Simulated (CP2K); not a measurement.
# A workflow on C2H7BClP (SMILES C=C[B@@H-]([P@@H3+])Cl)

Wanted: a structure relaxation (singlet C2H7BClP, GFN1-xTB), then energy and forces (triplet C2H7BClP, GFN1-xTB), then a structure relaxation (triplet C2H7BClP, GFN1-xTB), then energy and forces (singlet C2H7BClP, GFN1-xTB) of C2H7BClP. 

The calculation is run with CP2K 2026.2.

5 further runs of the same task are left out: 2 that didn't finish, 3 set aside as unsound or not needed.

### 1 The system as given

The species is C2H7BClP (12 atoms), meant as a singlet with charge 0. SMILES: `C=C[B@@H-]([P@@H3+])Cl`. The shape is that of a GFN2-xTB optimisation. This is one conformer, not always the lowest. The run starts from this shape.

Bond lengths: C1–C2 1.324 Å, C2–B3 1.583 Å, B3–P4 1.940 Å, B3–Cl5 1.889 Å, C1–H6 1.079 Å, C1–H7 1.087 Å, C2–H8 1.084 Å, B3–H9 1.183 Å, P4–H10 1.376 Å, P4–H11 1.399 Å, P4–H12 1.373 Å. Some angles: C1–C2–B3 125.2°, C2–B3–P4 111.9°, C2–B3–Cl5 112.5°, P4–B3–Cl5 88.3°, C1–C2–H8 117.5°, B3–C2–H8 117.3°, C2–C1–H6 123.4°, C2–C1–H7 121.1°, C2–B3–H9 117.9°, P4–B3–H9 111.9°.

### 2 A structure relaxation at GFN1-xTB (run 1)

The input, run.inp:

```
&global
  project_name run
  run_type GEO_OPT
  print_level LOW
&end

&force_eval
  method QUICKSTEP
  &dft
    charge 0
    multiplicity 1
    &qs
      method XTB
      eps_default 1.0E-10
      &xtb
        gfn_type 1
        check_atomic_charges F
      &end
    &end
    &poisson
      periodic NONE
      poisson_solver ANALYTIC
    &end
    &scf
      scf_guess ATOMIC
      eps_scf 1.0E-06
      max_scf 100
      &diagonalization
        algorithm STANDARD
      &end
      &mixing
        method DIRECT_P_MIXING
        alpha 0.4
      &end
    &end
    &print
      &moments
        periodic F
        reference COM
        max_moment 1
      &end
      &mulliken OFF
      &end
      &hirshfeld OFF
      &end
    &end
  &end
  &subsys
    &cell
      abc [angstrom] 12.7 13.5 15.1
      periodic NONE
    &end
    &coord
      C     -0.604550    -0.218210     1.724270
      C     -0.491490     0.880150     0.993710
      B      0.210560     0.965770    -0.422880
      P      0.688180    -0.788390    -1.099470
      Cl    -1.031630     1.112670    -1.838590
      H     -1.090910    -0.243280     2.686940
      H     -0.191860    -1.163830     1.383120
      H     -0.919130     1.792910     1.393380
      H      1.089070     1.746570    -0.560030
      H      1.099440    -0.745370    -2.411530
      H      1.630150    -1.706850    -0.624580
      H     -0.387840    -1.632150    -1.224340
    &end
    &topology
      &center_coordinates
      &end
    &end
  &end
&end

&motion
  &geo_opt
    optimizer BFGS
    max_iter 100
    max_force 4.5E-04
    rms_force 3.0E-04
  &end
  &print
    &trajectory
      &each
        geo_opt 1
      &end
    &end
    &forces ON
      &each
        geo_opt 1
      &end
    &end
    &restart OFF
    &end
    &restart_history OFF
    &end
  &end
&end
```

Started as:

```
$ OMP_NUM_THREADS=1 cp2k.psmp run.inp > run.out
```

The log of the run:

```text
CP2K| version string:                                       CP2K version 2026.2
[...]
 GLOBAL| Method name                                                        CP2K
[...]
 GLOBAL| Run type                                                        GEO_OPT
[...]
                             - Atoms:                                         12
[...]
                             - Spherical basis functions:                     44
[...]
 Number of electrons:                                                         30
[...]
     1 P_Mix/Diag. 0.40E+00    0.0     0.43083467       -16.2547953408 -1.63E+01
[...]
  *** SCF run converged in    23 steps ***
[...]
 ENERGY| Total FORCE_EVAL ( QS ) energy [hartree]            -16.291390178339867
[...]
 OPT| Step number                                                              0
[...]
 OPT| Total energy [hartree]                                      -16.2913901783
[...]
 OPT| Step number                                                             34
[...]
 OPT| Total energy [hartree]                                      -16.2927089571
[...]
 OPT| Step number                                                             35
[...]
 OPT| Total energy [hartree]                                      -16.2927090134
[...]
 ***                    GEOMETRY OPTIMIZATION COMPLETED                      ***
[...]
     6 DIIS/Diag.  0.40E-06    0.0     0.00000043       -16.2927090134 -4.32E-11
  *** SCF run converged in     6 steps ***
[...]
 TB_DIPOLE| Moment [Debye]          2.12074249      -2.88846813       0.13806623
 TB_DIPOLE| Derivative [a.u.]       0.00000000       0.00000000       0.00000000
 ENERGY| Total FORCE_EVAL ( QS ) energy [hartree]            -16.292709013426535
[...]
```

Run time: 1.1 s. Hardware: 1 thread of Arm Neoverse V1, shared host.

The path in brief:

```
step  energy from the first frame kept (eV)  largest force (eV/Å)
   1                                 0.0000                0.3737
   3                                -0.0082                0.0567
   5                                -0.0113                0.1037
   7                                -0.0134                0.0546
   9                                -0.0149                0.0941
  11                                -0.0156                0.0286
  13                                -0.0157                0.0114
  15                                -0.0157                0.0106
  17                                -0.0158                0.0054
  19                                -0.0158                0.0082
  21                                -0.0159                0.0092
  23                                -0.0159                0.0056
  25                                -0.0159                0.0050
  27                                -0.0160                0.0067
  29                                -0.0160                0.0053
  31                                -0.0160                0.0053
  33                                -0.0160                0.0089
  35                                -0.0160                0.0012
  36                                -0.0160                0.0012
```

After the run. Bond lengths: C1–C2 1.326 Å, C2–B3 1.570 Å, B3–P4 1.994 Å, B3–Cl5 1.904 Å, C1–H6 1.083 Å, C1–H7 1.086 Å, C2–H8 1.088 Å, B3–H9 1.195 Å, P4–H10 1.368 Å, P4–H11 1.392 Å, P4–H12 1.368 Å. Some angles: C1–C2–B3 126.6°, C2–B3–P4 114.0°, C2–B3–Cl5 113.5°, P4–B3–Cl5 88.1°, C1–C2–H8 118.4°, B3–C2–H8 115.0°, C2–C1–H6 123.1°, C2–C1–H7 121.8°, C2–B3–H9 117.7°, P4–B3–H9 109.0°.

### 3 The triplet: energy and gradient at GFN1-xTB (run 2)

The input, job.inp:

```
&GLOBAL
  PROJECT job
  RUN_TYPE ENERGY_FORCE
  PRINT_LEVEL MEDIUM
&END GLOBAL

&FORCE_EVAL
  METHOD QS
  &DFT
    MULTIPLICITY 3
    LSD T
    &QS
      METHOD XTB
      EPS_DEFAULT 1.0E-10
      &XTB
        GFN_TYPE 1
        CHECK_ATOMIC_CHARGES F
      &END XTB
    &END QS
    # cluster boundary conditions
    &POISSON
      PERIODIC NONE
      POISSON_SOLVER ANALYTIC
    &END POISSON
    &SCF
      SCF_GUESS ATOMIC
      EPS_SCF 1.0E-06
      MAX_SCF 30
      &OT
        MINIMIZER CG
        PRECONDITIONER FULL_ALL
      &END OT
      &OUTER_SCF
        EPS_SCF 1.0E-06
        MAX_SCF 10
      &END OUTER_SCF
    &END SCF
    # extra output
    &PRINT
      &MOMENTS
        PERIODIC F
        REFERENCE COM
        MAX_MOMENT 1
      &END MOMENTS
      &MO_CUBES
        NLUMO 1
        NHOMO -1
        WRITE_CUBE F
      &END MO_CUBES
      &HIRSHFELD OFF
      &END HIRSHFELD
    &END PRINT
  &END DFT
  # atoms, cell and kinds
  &SUBSYS
    &CELL
      ABC 12.7 13.6 15.2
      PERIODIC NONE
    &END CELL
    &COORD
      C      5.482485     6.515733     9.205395
      C      5.552179     7.576770     8.412583
      B      6.264222     7.656275     7.015242
      P      6.783383     5.882026     6.269198
      Cl     5.054681     7.843912     5.556616
      H      4.995962     6.531820    10.172990
      H      5.921952     5.562104     8.926695
      H      5.093541     8.504422     8.748489
      H      7.185453     8.409677     6.902544
      H      7.214605     6.011276     4.977592
      H      7.704202     4.931911     6.702144
      H      5.711873     5.057760     6.058063
    &END COORD
    &TOPOLOGY
      &CENTER_COORDINATES
      &END CENTER_COORDINATES
    &END TOPOLOGY
  &END SUBSYS
  &PRINT
    &FORCES ON
    &END FORCES
  &END PRINT
&END FORCE_EVAL
```

Started as:

```
$ OMP_NUM_THREADS=1 cp2k.psmp -i job.inp -o job.out
```

The log of the run:

```text
CP2K| version string:                                       CP2K version 2026.2
[...]
 GLOBAL| Method name                                                        CP2K
[...]
 GLOBAL| Run type                                                   ENERGY_FORCE
[...]
                             - Atoms:                                         12
[...]
                             - Spherical basis functions:                     44
[...]
 Number of electrons:                                                         16
[...]
     1 OT CG       0.15E+00    0.0     0.06455652       -15.8865703409 -1.59E+01
[...]
     9 OT CG       0.36E+00    0.0     0.00000085       -16.1039523432 -6.68E-10
  *** SCF run converged in     9 steps ***
[...]
 TB_DIPOLE| Moment [Debye]          2.39859979      -2.62014982      -0.49687606
 TB_DIPOLE| Derivative [a.u.]       0.00000000       0.00000000       0.00000000
[...]
 ENERGY| Total FORCE_EVAL ( QS ) energy [hartree]            -16.103952343415070
[...]
```

Run time: 1.2 s. Hardware: 1 thread of Arm Neoverse V1, shared host.

### 4 The triplet: a geometry optimisation at GFN1-xTB (run 3)

The input, calc.inp:

```
&FORCE_EVAL
  METHOD Quickstep
  &DFT
    MULTIPLICITY 3
    UNRESTRICTED_KOHN_SHAM T
    &QS
      METHOD XTB
      EPS_DEFAULT 1.0E-10
      &XTB
        GFN_TYPE 1
        CHECK_ATOMIC_CHARGES F
      &END
    &END
    &POISSON
      PERIODIC NONE
      POISSON_SOLVER ANALYTIC
    &END
    &SCF
      SCF_GUESS ATOMIC
      EPS_SCF 1.0E-06
      MAX_SCF 30
      &OT
        MINIMIZER CG
        PRECONDITIONER FULL_ALL
      &END
      &OUTER_SCF
        EPS_SCF 1.0E-06
        MAX_SCF 10
      &END
    &END
    &PRINT
      &MOMENTS
        PERIODIC F
        REFERENCE COM
        MAX_MOMENT 1
      &END
      &MULLIKEN OFF
      &END
      &HIRSHFELD OFF
      &END
    &END
  &END
  &SUBSYS
    &CELL
      ABC 12.7 13.6 15.2
      PERIODIC NONE
    &END
    &COORD
      C      5.482485     6.515733     9.205395
      C      5.552179     7.576770     8.412583
      B      6.264222     7.656275     7.015242
      P      6.783383     5.882026     6.269198
      Cl     5.054681     7.843912     5.556616
      H      4.995962     6.531820    10.172990
      H      5.921952     5.562104     8.926695
      H      5.093541     8.504422     8.748489
      H      7.185453     8.409677     6.902544
      H      7.214605     6.011276     4.977592
      H      7.704202     4.931911     6.702144
      H      5.711873     5.057760     6.058063
    &END
    &TOPOLOGY
      &CENTER_COORDINATES
      &END
    &END
  &END
&END
&MOTION
  &GEO_OPT
    OPTIMIZER BFGS
    MAX_ITER 100
    MAX_FORCE 4.5E-04
    RMS_FORCE 3.0E-04
  &END
  &PRINT
    &TRAJECTORY
      &EACH
        GEO_OPT 1
      &END
    &END
    &FORCES ON
      &EACH
        GEO_OPT 1
      &END
    &END
    &RESTART OFF
    &END
    &RESTART_HISTORY OFF
    &END
  &END
&END
&GLOBAL
  PROJECT calc
  RUN_TYPE GEO_OPT
  PRINT_LEVEL LOW
&END
```

Started as:

```
$ OMP_NUM_THREADS=1 cp2k.psmp -i calc.inp -o calc.out
```

The log of the run:

```text
CP2K| version string:                                       CP2K version 2026.2
[...]
 GLOBAL| Method name                                                        CP2K
[...]
 GLOBAL| Run type                                                        GEO_OPT
[...]
                             - Atoms:                                         12
[...]
                             - Spherical basis functions:                     44
[...]
 Number of electrons:                                                         16
[...]
     1 OT CG       0.15E+00    0.0     0.06455652       -15.8865703409 -1.59E+01
[...]
  *** SCF run converged in     9 steps ***
[...]
 ENERGY| Total FORCE_EVAL ( QS ) energy [hartree]            -16.103952343415070
[...]
 OPT| Step number                                                              0
[...]
 OPT| Total energy [hartree]                                      -16.1039523434
[...]
 OPT| Step number                                                             64
[...]
 OPT| Total energy [hartree]                                      -16.1698629187
[...]
 OPT| Step number                                                             65
[...]
 OPT| Total energy [hartree]                                      -16.1698633509
[...]
 ***                    GEOMETRY OPTIMIZATION COMPLETED                      ***
[...]
     4 OT CG       0.24E+00    0.0     0.00000047       -16.1698633509 -7.69E-10
  *** SCF run converged in     4 steps ***
[...]
 TB_DIPOLE| Moment [Debye]          1.90424554      -2.92501108       0.76780748
 TB_DIPOLE| Derivative [a.u.]       0.00000000       0.00000000       0.00000000
 ENERGY| Total FORCE_EVAL ( QS ) energy [hartree]            -16.169863350899721
[...]
```

It took 10 s on 1 thread of Arm Neoverse V1, shared host.

Steps, from the record of the run:

```
step  energy from the first frame kept (eV)  largest force (eV/Å)
   1                                 0.0000                2.7617
   4                                -0.1595                0.8778
   7                                -0.3594                1.8904
  10                                -0.6814                1.4080
  13                                -0.8535                0.7594
  16                                -0.9183                0.5958
  19                                -0.9302                0.1970
  22                                -0.9483                0.2119
  25                                -0.9557                0.0629
  28                                -0.9568                0.0247
  31                                -0.9575                0.0265
  34                                -0.9577                0.0148
  37                                -0.9581                0.0288
  40                                -0.9589                0.0537
  43                                -0.9600                0.0554
  46                                -0.9610                0.0906
  49                                -0.9635                0.0836
  52                                -0.9657                0.0617
  55                                -0.9669                0.0192
  58                                -0.9670                0.0111
  61                                -0.9671                0.0140
  64                                -0.9672                0.0049
  66                                -0.9672                0.0053
```

After the run. Bond lengths: C1–C2 1.440 Å, C2–B3 1.551 Å, B3–P4 2.001 Å, B3–Cl5 1.917 Å, C1–H6 1.086 Å, C1–H7 1.086 Å, C2–H8 1.083 Å, B3–H9 1.193 Å, P4–H10 1.382 Å, P4–H11 1.387 Å, P4–H12 1.367 Å. Some angles: C1–C2–B3 114.1°, C2–B3–P4 103.6°, C2–B3–Cl5 114.9°, P4–B3–Cl5 90.0°, C1–C2–H8 121.9°, B3–C2–H8 124.0°, C2–C1–H6 120.8°, C2–C1–H7 120.6°, C2–B3–H9 120.6°, P4–B3–H9 113.1°.

### 5 Energy and forces at GFN1-xTB (run 4)

The input, molecule.inp:

```
&GLOBAL
 PROJECT_NAME molecule
 RUN_TYPE ENERGY_FORCE
 PRINT_LEVEL MEDIUM
&END
&FORCE_EVAL
 METHOD QS
 &DFT
  &QS
   METHOD XTB
   EPS_DEFAULT 1.0E-10
   &XTB
    GFN_TYPE 1
    CHECK_ATOMIC_CHARGES F
   &END
  &END
  &POISSON
   PERIODIC NONE
   POISSON_SOLVER ANALYTIC
  &END
  &SCF
   SCF_GUESS ATOMIC
   EPS_SCF 1.0E-06
   MAX_SCF 100
   &DIAGONALIZATION
    ALGORITHM STANDARD
   &END
   &MIXING
    METHOD DIRECT_P_MIXING
    ALPHA 0.4
   &END
  &END
  &PRINT
   &MOMENTS
    PERIODIC F
    REFERENCE COM
    MAX_MOMENT 1
   &END
   &MO ON
    ENERGIES T
    OCCUPATION_NUMBERS T
    NDIGITS 6
    &EACH
     QS_SCF 0
    &END
    ADD_LAST NUMERIC
   &END
   &HIRSHFELD OFF
   &END
  &END
 &END
 &SUBSYS
  &CELL
   ABC 12.7 13.6 14.5
   PERIODIC NONE
  &END
  &COORD
   C      5.694995     6.397327     8.928654
   C      5.812328     7.758969     8.475821
   B      6.286216     7.897516     7.005379
   P      6.569838     6.004658     6.420379
   Cl     4.877411     8.085447     5.719144
   H      4.726114     5.910301     8.982683
   H      6.464328     5.955024     9.554375
   H      5.569070     8.598723     9.115557
   H      7.198358     8.614648     6.726287
   H      6.917946     5.936257     5.084276
   H      7.433820     5.026181     6.890713
   H      5.413236     5.280324     6.340724
  &END
  &TOPOLOGY
   &CENTER_COORDINATES
   &END
  &END
 &END
 &PRINT
  &FORCES ON
  &END
 &END
&END
```

Started as:

```
$ OMP_NUM_THREADS=1 cp2k.psmp molecule.inp > molecule.out
```

The log of the run:

```text
CP2K| version string:                                       CP2K version 2026.2
 CP2K| Input file name                                              molecule.inp

[... 52 lines left out ...]
 xTB| tblite SCC mixer weight factor:                                  1.000E-02
[... 165 lines left out ...]
  Repulsive potential energy:                                   0.14493625453444
[... 2 lines left out ...]
  Dispersion energy:                                           -0.00537422927860
[... 8 lines left out ...]
 *  \___/     SCF run NOT converged. To continue the calculation regardless,   *
 *    |             please set the keyword IGNORE_CONVERGENCE_FAILURE.         *
[... 12 lines left out ...]
Program received signal SIGABRT: Process abort signal.

Backtrace for this error:
#0  0x45087a2cf957 in ???
#1  0x45089ab84cac in __pthread_kill_implementation
#2  0x45089ab2bfb7 in raise
#3  0x45089ab15d37 in abort
#4  0x45087a9a2d83 in ???
#5  0x45087a9a4297 in ???
#6  0x45087b8799ab in ???
#7  0x45087b883c7b in ???
#8  0x45087b6f555b in ???
#9  0x45087a584d13 in ???
#10  0x45087a37a0cf in ???
#11  0x45087ac5745f in ???
#12  0x45087ac59d0b in ???
#13  0x45087a370db3 in ???
#14  0x45087a36ef13 in ???
#15  0x45089ab16573 in __libc_start_call_main
#16  0x45089ab16657 in __libc_start_main_impl
#17  0x45087a36f06f in ???
#18  0xffffffffffffffff in ???
```

It took 0.46 s on 1 thread of Arm Neoverse V1, shared host.

No converged result was reached.

### 6 What came out

| quantity | value |
| --- | --- |
| run 1, GFN1-xTB: total energy at the end | -16.29271 Eh |
| run 1, GFN1-xTB: dipole moment (from atomic charges alone) | 3.59 D |
| run 1, GFN1-xTB: dispersion energy | -13.73 kJ/mol |
| triplet, run 2: total energy | -16.10395 Eh |
| triplet, run 2: dipole moment (from atomic charges alone) | 3.59 D |
| triplet, run 2: HOMO energy (highest over α and β) | -6.37 eV |
| triplet, run 2: dispersion energy | -13.73 kJ/mol |
| triplet, run 2: largest force on an atom | 10.684 eV/Å |
| triplet, run 3: total energy at the end | -16.16986 Eh |
| triplet, run 3: dipole moment (from atomic charges alone) | 3.57 D |
| triplet, run 3: dispersion energy | -14.11 kJ/mol |
| run 4, GFN1-xTB | no result (not converged) |
| adiabatic energy of the triplet above the singlet (no zero-point term) | 3.343 eV |

What this shows: The method runs without spin polarisation, so open shells lack the exchange term that lowers high spin: such gaps come out too high and can have the wrong sign. The adiabatic energy of the triplet above the singlet (no zero-point term) is 3.34 eV (323 kJ/mol). The dipole (run 1, GFN1-xTB) comes from point charges on the atoms alone, without atomic dipoles, so it is partial. The optimisation (run 1, GFN1-xTB) took 35 steps and changed the energy by -0.036 eV. The dipole (triplet, run 2) comes from point charges on the atoms alone, without atomic dipoles, so it is partial. The dipole (triplet, run 3) comes from point charges on the atoms alone, without atomic dipoles, so it is partial. 1 of the 4 runs did not end normally.
